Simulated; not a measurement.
# SiNHF3 (SMILES [NH][Si](F)(F)F) at UHSE06/6-31G(d) (spherical functions)

Aim: the vertical ionisation energy of SiNHF3 at UHSE06/6-31G* (spherical functions), from 2 runs. 

Program for the calculation: unnamed code.

86 further runs of the same task are left out: 2 that didn't finish, 84 set aside as unsound or not needed. Runs told in other sessions of the task aren't counted.

### 1 The molecule

The species is SiNHF3 (6 atoms), meant as a doublet with charge 0. SMILES: `[NH][Si](F)(F)F`. The coordinates come from a PBE0-D4/def2-TZVP relaxation.

Bond lengths: N1–Si2 1.723 Å, Si2–F3 1.568 Å, Si2–F4 1.573 Å, Si2–F5 1.573 Å, N1–H6 1.021 Å. Angles: N1–Si2–F3 109.4°, N1–Si2–F4 111.5°, N1–Si2–F5 111.4°, F3–Si2–F4 107.8°, F3–Si2–F5 107.8°, F4–Si2–F5 108.9°, Si2–N1–H6 114.3°.

### 2 A single-point energy at UHSE06/6-31G(d) (spherical functions)

Input file input.yaml:

```yaml
crystal:
  periodic: [false, false, false]
  atoms:
    - {symbol: N, position_ang: [-0.974500, 0.604600, 0.713900]}
    - {symbol: Si, position_ang: [0.193600, -0.089600, -0.346100]}
    - {symbol: F, position_ang: [-0.087100, 0.387600, -1.812600]}
    - {symbol: F, position_ang: [0.123100, -1.661400, -0.330200]}
    - {symbol: F, position_ang: [1.652300, 0.359600, 0.035600]}
    - {symbol: H, position_ang: [-0.865300, 0.335400, 1.693200]}
basis:
  gaussian:
    orbitals: 6-31G_st_-spherical.json
magnetization:
  spin_polarized: true
  initial_magnetization: 1
hamiltonian:
  xc: hse06
accuracy: high
output:
  orbitals: {seedname: orbitals}
```

The basis set 6-31G* is read from a file made from the Basis Set Exchange's data (not shown).

Started as:

```
$ dft run input.yaml --threads 1 --pin off --max-ram 3480MiB --events-out events.jsonl --progress --plain --runs-dir runs
```

Output:

```text
Warning: RAYON_NUM_THREADS=1 ignored (pool sized by the plan → 1); use --threads N
Functional definition: HSE06
  name "HSE06"
  parameter a = 0.25
  parameter omega = 0.11/bohr
  exchange = pbe_x - a*pbe_x_sr(omega) + a*exact_x_sr(omega)
  correlation = pbe_c
1642 factors; integrals over basis functions are off by at most 3.9e-9 eV
86 factors; integrals over basis functions are off by at most 7.9e-10 eV
mean field evaluation 1: about -17519.8790 eV, gradient 3.6e1 eV
mean field evaluation 2: about -17517.2670 eV, gradient 4.6e1 eV
mean field evaluation 4: about -17524.0559 eV, gradient 1.2e0 eV
mean field evaluation 8: about -17524.0867 eV, gradient 1.8e-2 eV
mean field evaluation 16: about -17524.0867 eV, gradient 5.8e-5 eV
mean field -17524.08674601 eV, -643.9983096632 hartree, gradient 6.6e-8 eV, S^2 0.752846; 2 other end points of the search recorded, 0 dependent functions left out
reference -17524.08674946 eV, -643.9983097899 hartree; 25, 24 occupied and 51, 52 virtual orbitals, 1642 factors
Total energy: -17524.08674946 eV, -643.9983097899 hartree
```

It took 13 s on 1 thread of Arm Neoverse V1, shared host; peak memory 0.35 GiB.

### 3 The singlet cation, same level

Input file in.yaml:

```yaml
crystal:
  periodic: [false, false, false]
  atoms:
    - {symbol: N, position_ang: [-0.974500, 0.604600, 0.713900]}
    - {symbol: Si, position_ang: [0.193600, -0.089600, -0.346100]}
    - {symbol: F, position_ang: [-0.087100, 0.387600, -1.812600]}
    - {symbol: F, position_ang: [0.123100, -1.661400, -0.330200]}
    - {symbol: F, position_ang: [1.652300, 0.359600, 0.035600]}
    - {symbol: H, position_ang: [-0.865300, 0.335400, 1.693200]}
basis:
  gaussian: {orbitals: 6-31G_st_-spherical.json}
total_charge: 1
hamiltonian: {xc: hse06}
accuracy: high
output: {orbitals: {seedname: orbitals}}
```

The basis set 6-31G* is read from a file made from the Basis Set Exchange's data (not shown).

Started as:

```
$ dft run in.yaml --threads 1 --pin off --max-ram 3480MiB --events-out events.jsonl --progress --plain --runs-dir runs
```

Output (excerpt; [...] marks lines left out):

```text
Warning: RAYON_NUM_THREADS=1 ignored (pool sized by the plan → 1); use --threads N
[... 6 set-up lines as earlier in the session ...]
1641 factors; integrals over basis functions are off by at most 3.9e-9 eV
86 factors; integrals over basis functions are off by at most 7.9e-10 eV
mean field evaluation 1: about -17500.8827 eV, gradient 8.0e1 eV
mean field evaluation 2: about -17435.8499 eV, gradient 1.9e2 eV
mean field evaluation 4: about -17510.5706 eV, gradient 6.8e0 eV
mean field evaluation 8: about -17510.9139 eV, gradient 1.1e0 eV
mean field evaluation 16: about -17510.9164 eV, gradient 5.0e-4 eV
mean field -17510.91641973 eV, -643.5143090998 hartree, gradient 5.9e-8 eV, S^2 0.000000; 0 other end points of the search recorded, 0 dependent functions left out
reference -17510.91642316 eV, -643.5143092256 hartree; 24, 24 occupied and 52, 52 virtual orbitals, 1641 factors
Total energy: -17510.91642316 eV, -643.5143092256 hartree
```

Wall time 7.2 s (1 thread of Arm Neoverse V1, shared host); peak memory 0.24 GiB.

### 4 Results

At UHSE06/6-31G* (spherical functions):

```
                                          quantity          value
                      doublet SiNHF3: total energy  -643.99831 Eh
doublet SiNHF3: HOMO energy (highest over α and β)       -8.51 eV
 doublet SiNHF3: LUMO energy (lowest over α and β)       -4.57 eV
                              doublet SiNHF3: ⟨S²⟩          0.753
                      singlet cation: total energy  -643.51431 Eh
                       singlet cation: HOMO energy      -17.86 eV
                       singlet cation: LUMO energy      -16.14 eV
                     singlet cation: HOMO–LUMO gap        1.71 eV
vertical ionisation energy (to the singlet cation)      13.170 eV
```

In words: Removing an electron at fixed nuclei costs 13.17 eV (304 kcal/mol). Only the singlet of the ionised species was computed; a triplet could lie lower.
